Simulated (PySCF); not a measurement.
# C7H11N: runs on many settings, part 3 of 3

PySCF 2.14.0. Atoms count from 0. Earlier steps stand in the parts before.

## (5) Indirect couplings: CAM-B3LYP/6-31G

Job settings and geometry (Å):

```
{"job": {"kind": "j", "xc": "CAM-B3LYP", "basis": "6-31G", "scf": {"guess": "random", "max_cycle": 85}}, "charge": 0, "multiplicity": 1}
C      3.589258    -0.143478    -0.158556
N      2.290388    -0.267892     0.421184
C      1.264089     0.014068    -0.248730
C     -0.074906    -0.106117     0.325677
C     -1.201602    -0.514306    -0.594466
C     -2.457724    -0.742551     0.235299
C     -2.364625     0.715215     0.735807
C     -1.113012     0.901128    -0.109982
H      3.577506     0.210889    -1.199843
H      4.078026    -1.117905    -0.114335
H      4.172651     0.547135     0.451966
H      1.311759     0.366300    -1.293505
H     -0.078500    -0.458438     1.349460
H     -1.016862    -0.931439    -1.571045
H     -3.341689    -0.928474    -0.370628
H     -2.378588    -1.516931     0.997693
H     -3.197853     1.333894     0.409802
H     -2.223191     0.844658     1.808358
H     -0.844928     1.803495    -0.634971
```

Level: CAM-B3LYP/6-31G indirect spin-spin coupling, non-relativistic, gas phase.

The log of the run:

```text
start from random orthonormal orbitals
final grid: 148544 points
cycle   1  E = -296.9429857195  dE = -1.448e+02  |g| = 7.906e+00  |ddm| = 3.509e+02
cycle   2  E = -233.5578718952  dE =  6.339e+01  |g| = 8.584e+00  |ddm| = 1.126e+02
cycle   3  E = -263.3064630459  dE = -2.975e+01  |g| = 9.806e+00  |ddm| = 1.218e+02
cycle   4  E = -314.0350905888  dE = -5.073e+01  |g| = 5.196e+00  |ddm| = 4.916e+01
cycle   5  E = -326.8055488998  dE = -1.277e+01  |g| = 1.797e+00  |ddm| = 1.813e+01
cycle   6  E = -327.5864290784  dE = -7.809e-01  |g| = 8.044e-01  |ddm| = 3.003e+00
cycle   7  E = -327.6973111140  dE = -1.109e-01  |g| = 3.985e-01  |ddm| = 1.181e+00
cycle   8  E = -327.7328465006  dE = -3.554e-02  |g| = 8.578e-02  |ddm| = 3.775e-01
cycle   9  E = -327.7346188144  dE = -1.772e-03  |g| = 4.712e-02  |ddm| = 1.251e-01
cycle  10  E = -327.7352009930  dE = -5.822e-04  |g| = 2.179e-02  |ddm| = 6.765e-02
cycle  11  E = -327.7353560751  dE = -1.551e-04  |g| = 2.702e-03  |ddm| = 4.602e-02
cycle  12  E = -327.7353584659  dE = -2.391e-06  |g| = 8.725e-04  |ddm| = 5.410e-03
cycle  13  E = -327.7353587126  dE = -2.467e-07  |g| = 2.104e-04  |ddm| = 1.719e-03
cycle  14  E = -327.7353587275  dE = -1.492e-08  |g| = 5.554e-05  |ddm| = 4.619e-04
cycle  15  E = -327.7353587287  dE = -1.226e-09  |g| = 2.429e-05  |ddm| = 1.348e-04
cycle  16  E = -327.7353587289  dE = -1.777e-10  |g| = 6.564e-06  |ddm| = 3.940e-05
converged SCF energy = -327.7353587289

Indirect spin-spin couplings (Hz)
  i      j    bonds     total        FC       PSO       DSO        SD
  0 C    1 N    1     -2.453    -2.664     0.726    -0.085    -0.430
  0 C    2 C    2     -4.042    -3.562    -0.420    -0.060         -
  0 C    3 C    3     11.216    11.302    -0.019    -0.068         -
  0 C    4 C    4     -0.686    -0.669     0.025    -0.042         -
  0 C    7 C    4     -0.711    -0.694     0.025    -0.042         -
  0 C    8 H    1    137.828   136.148     0.885     0.795         -
  0 C    9 H    1    150.572   149.020     0.797     0.755         -
  0 C   10 H    1    150.647   149.096     0.796     0.754         -
  0 C   11 H    3     12.566    12.735    -0.179     0.010         -
  0 C   12 H    4     -0.710    -0.539     0.091    -0.261         -
  1 N    2 C    1    -15.087   -19.909     6.953    -0.094    -2.037
  1 N    3 C    2    -10.570   -10.899     0.308    -0.003     0.024
  1 N    4 C    3     -2.246    -2.451     0.027     0.020     0.157
  1 N    7 C    3     -2.231    -2.436     0.024     0.020     0.160
  1 N    8 H    2      0.648     0.287     0.239     0.107     0.015
  1 N    9 H    2      1.726     1.595     0.123     0.052    -0.045
  1 N   10 H    2      1.682     1.549     0.125     0.053    -0.045
  1 N   11 H    2      5.436     3.550     1.616     0.188     0.083
  1 N   12 H    3     -1.880    -2.113     0.263    -0.065     0.035
  1 N   13 H    4      0.290     0.183     0.037     0.073    -0.003
  1 N   14 H    5     -0.328    -0.416    -0.021     0.098     0.010
  1 N   16 H    5     -0.324    -0.412    -0.020     0.098     0.010
  1 N   18 H    4      0.283     0.179     0.036     0.072    -0.005
  2 C    3 C    1     79.599    81.088    -1.788     0.298         -
  2 C    4 C    2     -1.548    -1.489    -0.101     0.042         -
  2 C    5 C    3      2.450     2.503     0.003    -0.056         -
  2 C    6 C    3      2.459     2.510     0.004    -0.056         -
  2 C    7 C    2     -1.587    -1.530    -0.100     0.043         -
  2 C    8 H    3      9.515     9.925    -0.501     0.090         -
  2 C    9 H    3     11.120    11.576    -0.020    -0.435         -
  2 C   10 H    3     11.133    11.590    -0.019    -0.438         -
  2 C   11 H    1    155.519   154.514    -0.208     1.213         -
  2 C   12 H    2     -3.646    -3.250    -0.339    -0.056         -
  2 C   13 H    3      4.192     4.107    -0.081     0.166         -
  2 C   15 H    4     -0.154    -0.064     0.073    -0.163         -
  2 C   17 H    4     -0.164    -0.075     0.073    -0.161         -
  2 C   18 H    3      4.249     4.159    -0.080     0.170         -
  3 C    4 C    1     23.892    24.258    -0.649     0.284         -
  3 C    5 C    2     -0.719    -0.693    -0.052     0.027         -
  3 C    6 C    2     -0.712    -0.686    -0.053     0.027         -
  3 C    7 C    1     23.791    24.155    -0.649     0.284         -
  3 C    8 H    4     -0.667    -0.549     0.074    -0.192         -
  3 C    9 H    4     -2.468    -2.313     0.067    -0.221         -
  3 C   10 H    4     -2.450    -2.295     0.067    -0.222         -
  3 C   11 H    2      9.630     9.893    -0.200    -0.064         -
  3 C   12 H    1    174.824   172.927     0.566     1.331         -
  3 C   13 H    2     -1.502    -1.426     0.117    -0.192         -
  3 C   14 H    3      6.503     6.771     0.181    -0.449         -
  3 C   15 H    3      4.485     4.399    -0.006     0.092         -
  3 C   16 H    3      6.467     6.735     0.181    -0.449         -
  3 C   17 H    3      4.526     4.439    -0.008     0.096         -
  3 C   18 H    2     -1.497    -1.421     0.117    -0.192         -
  4 C    5 C    1     53.707    52.916     0.539     0.251         -
  4 C    6 C    2     -7.061    -7.011    -0.097     0.048         -
  4 C    7 C    1     16.899    17.050    -0.424     0.273         -
  4 C    9 H    5      2.237     2.318     0.048    -0.130         -
  4 C   10 H    5      1.791     1.924     0.071    -0.205         -
  4 C   11 H    3      1.829     1.642     0.014     0.173         -
  4 C   12 H    2     -2.584    -2.581     0.152    -0.155         -
  4 C   13 H    1    171.514   169.856     0.480     1.178         -
  4 C   14 H    2     -5.477    -5.657     0.255    -0.074         -
  4 C   15 H    2     -4.936    -5.106     0.276    -0.106         -
  4 C   16 H    3      1.459     1.740     0.043    -0.324         -
  4 C   17 H    3      6.409     6.680     0.115    -0.386         -
  4 C   18 H    2     -3.849    -3.698     0.193    -0.344         -
  5 C    6 C    1     43.530    42.143     1.167     0.220         -
  5 C    7 C    2     -7.134    -7.086    -0.096     0.048         -
  5 C   11 H    4     -0.190    -0.072     0.137    -0.255         -
  5 C   12 H    3      5.740     5.617    -0.026     0.149         -
  5 C   13 H    2     -0.987    -0.949     0.250    -0.287         -
  5 C   14 H    1    153.433   151.644     0.831     0.958         -
  5 C   15 H    1    152.087   150.358     0.754     0.974         -
  5 C   16 H    2     -4.670    -4.810     0.298    -0.158         -
  5 C   17 H    2     -3.950    -4.067     0.297    -0.180         -
  5 C   18 H    3      5.521     5.858     0.174    -0.511         -
  6 C    7 C    1     53.621    52.833     0.537     0.251         -
  6 C   11 H    4     -0.190    -0.071     0.137    -0.256         -
  6 C   12 H    3      5.763     5.641    -0.026     0.149         -
  6 C   13 H    3      5.507     5.844     0.174    -0.511         -
  6 C   14 H    2     -4.719    -4.861     0.297    -0.155         -
  6 C   15 H    2     -3.930    -4.046     0.296    -0.180         -
  6 C   16 H    1    153.375   151.585     0.833     0.957         -
  6 C   17 H    1    152.155   150.424     0.755     0.976         -
  6 C   18 H    2     -0.988    -0.950     0.250    -0.288         -
  7 C    9 H    5      1.857     1.990     0.071    -0.205         -
  7 C   10 H    5      2.271     2.352     0.048    -0.128         -
  7 C   11 H    3      1.841     1.653     0.014     0.174         -
  7 C   12 H    2     -2.586    -2.582     0.153    -0.157         -
  7 C   13 H    2     -3.876    -3.726     0.194    -0.344         -
  7 C   14 H    3      1.436     1.715     0.042    -0.321         -
  7 C   15 H    3      6.490     6.762     0.115    -0.388         -
  7 C   16 H    2     -5.484    -5.663     0.254    -0.076         -
  7 C   17 H    2     -4.966    -5.136     0.274    -0.104         -
  7 C   18 H    1    171.476   169.818     0.478     1.180         -
  8 H    9 H    2    -15.743   -14.253     0.968    -2.459         -
  8 H   10 H    2    -15.671   -14.177     0.969    -2.463         -
  8 H   11 H    4      1.088     0.086    -0.935     1.937         -
  8 H   12 H    5     -0.688     0.067     0.417    -1.172         -
  8 H   14 H    7     -0.330    -0.003     0.254    -0.581         -
  8 H   15 H    7     -0.332    -0.001     0.238    -0.570         -
  8 H   16 H    7     -0.329    -0.002     0.254    -0.580         -
  8 H   17 H    7     -0.331    -0.000     0.237    -0.568         -
  9 H   10 H    2    -24.332   -22.959     1.076    -2.449         -
  9 H   11 H    4     -4.454    -3.542     0.308    -1.220         -
  9 H   12 H    5     -0.318     0.167     0.207    -0.691         -
  9 H   13 H    6     -0.516    -0.281     0.091    -0.326         -
  9 H   17 H    7     -0.237     0.088     0.218    -0.544         -
  9 H   18 H    6     -0.728    -0.236     0.292    -0.784         -
 10 H   11 H    4     -4.432    -3.516     0.310    -1.225         -
 10 H   12 H    5     -0.324     0.163     0.209    -0.696         -
 10 H   13 H    6     -0.712    -0.221     0.292    -0.783         -
 10 H   15 H    7     -0.246     0.080     0.219    -0.545         -
 10 H   18 H    6     -0.520    -0.288     0.088    -0.320         -
 11 H   12 H    3      6.765     8.494     0.892    -2.620         -
 11 H   13 H    4      0.577    -0.143    -0.528     1.248         -
 11 H   14 H    5     -0.323     0.156     0.425    -0.904         -
 11 H   15 H    5     -0.568     0.026     0.492    -1.085         -
 11 H   16 H    5     -0.316     0.164     0.426    -0.905         -
 11 H   17 H    5     -0.564     0.030     0.491    -1.086         -
 11 H   18 H    4      0.581    -0.144    -0.532     1.257         -
 12 H   13 H    3     -0.708     0.675     0.898    -2.281         -
 12 H   14 H    4     -1.318    -0.346     0.678    -1.650         -
 12 H   15 H    4      0.465    -0.359    -0.688     1.512         -
 12 H   16 H    4     -1.311    -0.340     0.677    -1.649         -
 12 H   17 H    4      0.461    -0.369    -0.694     1.525         -
 12 H   18 H    3     -0.705     0.681     0.901    -2.287         -
 13 H   14 H    3      4.936     5.188     0.111    -0.363         -
 13 H   15 H    3     -0.353     0.725     0.601    -1.678         -
 13 H   16 H    4     -1.083    -0.125     0.600    -1.559         -
 13 H   17 H    4      0.238     1.609     0.955    -2.327         -
 13 H   18 H    3      4.252     4.907     0.422    -1.076         -
 14 H   15 H    2    -16.398   -15.195     0.976    -2.178         -
 14 H   16 H    3     11.386    11.299    -0.182     0.269         -
 14 H   17 H    3      3.195     4.577     0.808    -2.190         -
 14 H   18 H    4     -1.086    -0.131     0.597    -1.552         -
 15 H   16 H    3      3.139     4.516     0.806    -2.183         -
 15 H   17 H    3      7.001     6.975    -0.045     0.071         -
 15 H   18 H    4      0.255     1.627     0.955    -2.327         -
 16 H   17 H    2    -16.416   -15.217     0.975    -2.174         -
 16 H   18 H    3      4.942     5.194     0.111    -0.363         -
 17 H   18 H    3     -0.340     0.740     0.600    -1.680         -
```

It took 32 s on 1 thread of Arm Neoverse V1, shared host; peak memory 0.65 GiB.

Despite a poor start guess, the SCF converged in 16 cycles.

The basis is not made for couplings: without tight functions at the nuclei these values are rough.

This run: J(C3,H12) 174.8 Hz, J(C4,H13) 171.5 Hz, J(C2,H11) 155.5 Hz (means over like pairs).

## (6) Shielding tensors: mPW1PW91/pcSseg-1

The job, as its differences from that of step 5:

```diff
@@ -1,2 +1,2 @@
-{"job": {"kind": "j", "xc": "CAM-B3LYP", "basis": "6-31G", "scf": {"guess": "random", "max_cycle": 85}}, "charge": 0, "multiplicity": 1}
+{"job": {"kind": "nmr", "xc": "mPW1PW91", "basis": "pcSseg-1", "pop": true}, "charge": 0, "multiplicity": 1}
 C      3.589258    -0.143478    -0.158556
```

Method: GIAO mPW1PW91/pcSseg-1 NMR shielding, non-relativistic, gas phase.

The log of the run:

```text
coarse grid: 15488 points
cycle   1  E = -327.8242779904  dE =  1.296e+00  |g| = 4.102e-01  |ddm| = 3.912e+00
cycle   2  E = -327.7947063264  dE =  2.957e-02  |g| = 5.673e-01  |ddm| = 1.044e+00
cycle   3  E = -327.8680853337  dE = -7.338e-02  |g| = 1.156e-01  |ddm| = 6.167e-01
cycle   4  E = -327.8706243216  dE = -2.539e-03  |g| = 4.539e-02  |ddm| = 1.194e-01
cycle   5  E = -327.8710834291  dE = -4.591e-04  |g| = 8.387e-03  |ddm| = 5.008e-02
cycle   6  E = -327.8710979559  dE = -1.453e-05  |g| = 2.976e-03  |ddm| = 1.147e-02
cycle   7  E = -327.8711001320  dE = -2.176e-06  |g| = 4.978e-04  |ddm| = 3.350e-03
final grid: 148544 points
cycle   8  E = -327.9208905125  dE = -5.266e-05  |g| = 6.293e-03  |ddm| = 4.112e-02
cycle   9  E = -327.9208877910  dE =  2.722e-06  |g| = 7.277e-03  |ddm| = 1.383e-02
cycle  10  E = -327.9209010526  dE = -1.326e-05  |g| = 5.888e-04  |ddm| = 7.063e-03
cycle  11  E = -327.9209011205  dE = -6.784e-08  |g| = 2.571e-04  |ddm| = 7.465e-04
cycle  12  E = -327.9209011330  dE = -1.251e-08  |g| = 1.046e-04  |ddm| = 2.441e-04
cycle  13  E = -327.9209011353  dE = -2.291e-09  |g| = 2.834e-05  |ddm| = 1.132e-04
cycle  14  E = -327.9209011355  dE = -1.827e-10  |g| = 6.068e-06  |ddm| = 3.124e-05
converged SCF energy = -327.9209011355

GIAO shielding tensors (ppm)
atom      isotropic    diamagn.    paramagn.     s11        s22        s33       span
  0 C      134.684     245.283    -110.599    107.513    118.566    177.974     70.461
  1 N      -94.842     326.245    -421.088   -427.901   -110.988    254.361    682.261
  2 C       19.552     253.504    -233.952    -79.390     45.592     92.452    171.842
  3 C      146.979     248.595    -101.616    114.315    118.651    207.973     93.658
  4 C      162.353     250.404     -88.051    133.436    151.421    202.203     68.767
  5 C      161.141     250.738     -89.597    150.882    159.046    173.496     22.614
  6 C      161.157     250.787     -89.630    150.817    159.233    173.421     22.604
  7 C      162.290     250.457     -88.167    133.455    151.330    202.086     68.631
  8 H       28.806      28.717       0.089     26.744     27.369     32.304      5.560
  9 H       27.879      27.330       0.549     24.861     26.443     32.334      7.473
 10 H       27.879      27.333       0.546     24.867     26.446     32.323      7.456
 11 H       24.941      33.043      -8.102     23.130     23.959     27.734      4.604
 12 H       30.059      33.550      -3.490     23.909     30.179     36.089     12.180
 13 H       30.106      33.344      -3.238     24.537     27.465     38.314     13.777
 14 H       29.571      29.628      -0.057     26.014     26.750     35.947      9.933
 15 H       30.214      29.961       0.253     25.946     27.364     37.334     11.388
 16 H       29.580      29.641      -0.061     26.022     26.748     35.970      9.948
 17 H       30.216      29.988       0.229     25.934     27.399     37.316     11.382
 18 H       30.117      33.359      -3.242     24.549     27.488     38.314     13.765
```

Wall time 32 s (1 thread of Arm Neoverse V1, shared host); peak memory 0.85 GiB.

The references, computed at this level on geometries of the same kind, shield at (ppm): 1H TMS 31.77, 13C TMS 186.1, 15N NH3 266.3. Their shielding less the atom's gives the shift. The references are single molecules in the gas phase, so shifts against H2O, NH3, PH3, H3PO4 or CFCl3 are not on the usual liquid scales and can be off by tens of ppm. Atoms listed in one row are averaged.

```tsv
atoms	environment	σ (ppm)	δ (ppm)
C2	C=N carbon	19.6	166.5
C0	methyl carbon bonded to N	134.7	51.4
C3	three-membered-ring carbon	147.0	39.1
C5, C6	sp3 CH2 in a ring	161.1	24.9
C4, C7	three-membered-ring carbon	162.3	23.7
H11	hydrogen on a C=N carbon	24.94	6.82
H8, H9, H10	hydrogen on a methyl carbon bonded to N	28.19	3.58
H14, H16	hydrogen on an sp3 CH2 in a ring	29.58	2.19
H12	hydrogen on a three-membered-ring carbon	30.06	1.71
H13, H18	hydrogen on a three-membered-ring carbon	30.11	1.65
H15, H17	hydrogen on an sp3 CH2 in a ring	30.22	1.55
N1	imine nitrogen	-94.8	361.1
```

Charges from the same density, by scheme (e):

```tsv
atoms	Mulliken	IAO	Hirshfeld	ESP fit
C0	-0.09	-0.30	-0.07	-0.10
N1	-0.43	-0.28	-0.16	-0.54
C2	0.17	0.04	0.04	0.51
C3	-0.18	-0.15	-0.05	-0.43
C4, C7	-0.17	-0.14	-0.04	-0.03
C5, C6	-0.13	-0.26	-0.06	-0.14
```

Mayer bond orders: C0–N1 1.00, N1–C2 1.91, C2–C3 1.03, C3–C4 0.88, C4–C5 1.02, C5–C6 1.03, C6–C7 1.02, C7–C3 0.88, C7–C4 0.90.

Ring of atoms C3, C4, C7: NICS(0) -41.6, NICS(1) -7.1, NICS(1)zz -21.9 ppm (means of both faces; NICS(1) differs between them: -8.7 and -5.5). The ring holds saturated atoms, so no π current runs round it: these values come from its σ bonds, any local π bonds and neighbouring rings, and say nothing of aromaticity.

The two faces differ (NICS(1)zz -25.4 and -18.5 ppm, in the same order).

In rings of three or four atoms NICS is ruled by the nearby σ bonds, so it says little on aromaticity.

Ring of atoms C4, C5, C6, C7: NICS(0) -6.0, NICS(1) -2.7, NICS(1)zz 1.5 ppm (means of both faces; NICS(1) differs between them: 0.5 and -5.8). The ring holds saturated atoms, so no π current runs round it: these values come from its σ bonds, any local π bonds and neighbouring rings, and say nothing of aromaticity.

## (7) Comparing the runs: spin-spin couplings

Couplings (Hz), each a mean over the pairs like the one named, with basis size and wall time:

```tsv
run	C3–H12	C4–H13	C2–H11	C5–H14	C5–H15	C0–H8	C2–C3	functions	time
wB97X-D/pcseg-1	156.8	160.6	139.6	139.5	138.4	130.6	78.6	167	71 s
LC-wPBE/pcSseg-0	175.9	188.1	147.7	136.8	136.6	135.4	130.2	94	31 s
CAM-B3LYP/6-31G	174.8	171.5	155.5	153.4	152.1	146.3	79.6	94	32 s
```

## (8) Results

What follows sums up all 3 parts.

| quantity | value |
| --- | --- |
| largest coupling of the table (wB97X-D/pcseg-1) | 1J(C,H) C4–H13, 160.6 Hz (mean over like pairs) |
| lowest singlet (LDA/def2-SVPD) | 4.79 eV (259 nm), f = 0.001 |
| brightest single state of those computed | state 4, 5.97 eV, f = 0.203 |
| lowest triplet | 4.15 eV |
| 13C shifts against TMS (mPW1PW91/pcSseg-1, means over atoms taken as alike) | 166.5, 51.4, 39.1, 24.9, 23.7 ppm |
| 1H shifts against TMS (mPW1PW91/pcSseg-1, means over atoms taken as alike) | 6.82, 3.58, 2.19, 1.71, 1.65, 1.55 ppm |
| 15N shifts against NH3 (mPW1PW91/pcSseg-1) | 361.1 ppm |
| range of J(C3,H12), mean over like pairs | 156.8 to 175.9 Hz |

In words: Single values in the summary come from the first sound run of each kind (wB97X-D/pcseg-1; mPW1PW91/pcSseg-1; LDA/def2-SVPD), which need not be the best level. In the run at wB97X-D/pcseg-1, the largest coupling of the table is C4–H13 (mean over like pairs), 160.6 Hz, of which the Fermi-contact term gives 159.5 Hz. Couplings across rotatable bonds belong to this one conformer; where others are populated, the observed values are averages. The first singlet state (HOMO→LUMO 0.99) lies at 4.79 eV and is dark; of the 25 states computed, the strongest absorption comes from state 4 at 5.97 eV. The lowest triplet lies 0.65 eV below the lowest singlet (triplets in Tamm-Dancoff, singlets in full TDDFT). At LDA/def2-SVPD, states above −ε(HOMO) (5.62 eV) lie where TDDFT describes them poorly and they hang on the basis; the brightest is among them. At mPW1PW91/pcSseg-1: Shielding is most anisotropic at N1 (span 682 ppm, paramagnetic term -421 ppm). The coupling C3–H12, as a mean over pairs of its kind, runs from 156.8 Hz (wB97X-D/pcseg-1) to 175.9 Hz (LC-wPBE/pcSseg-0). Couplings from bases without tight functions are rough.
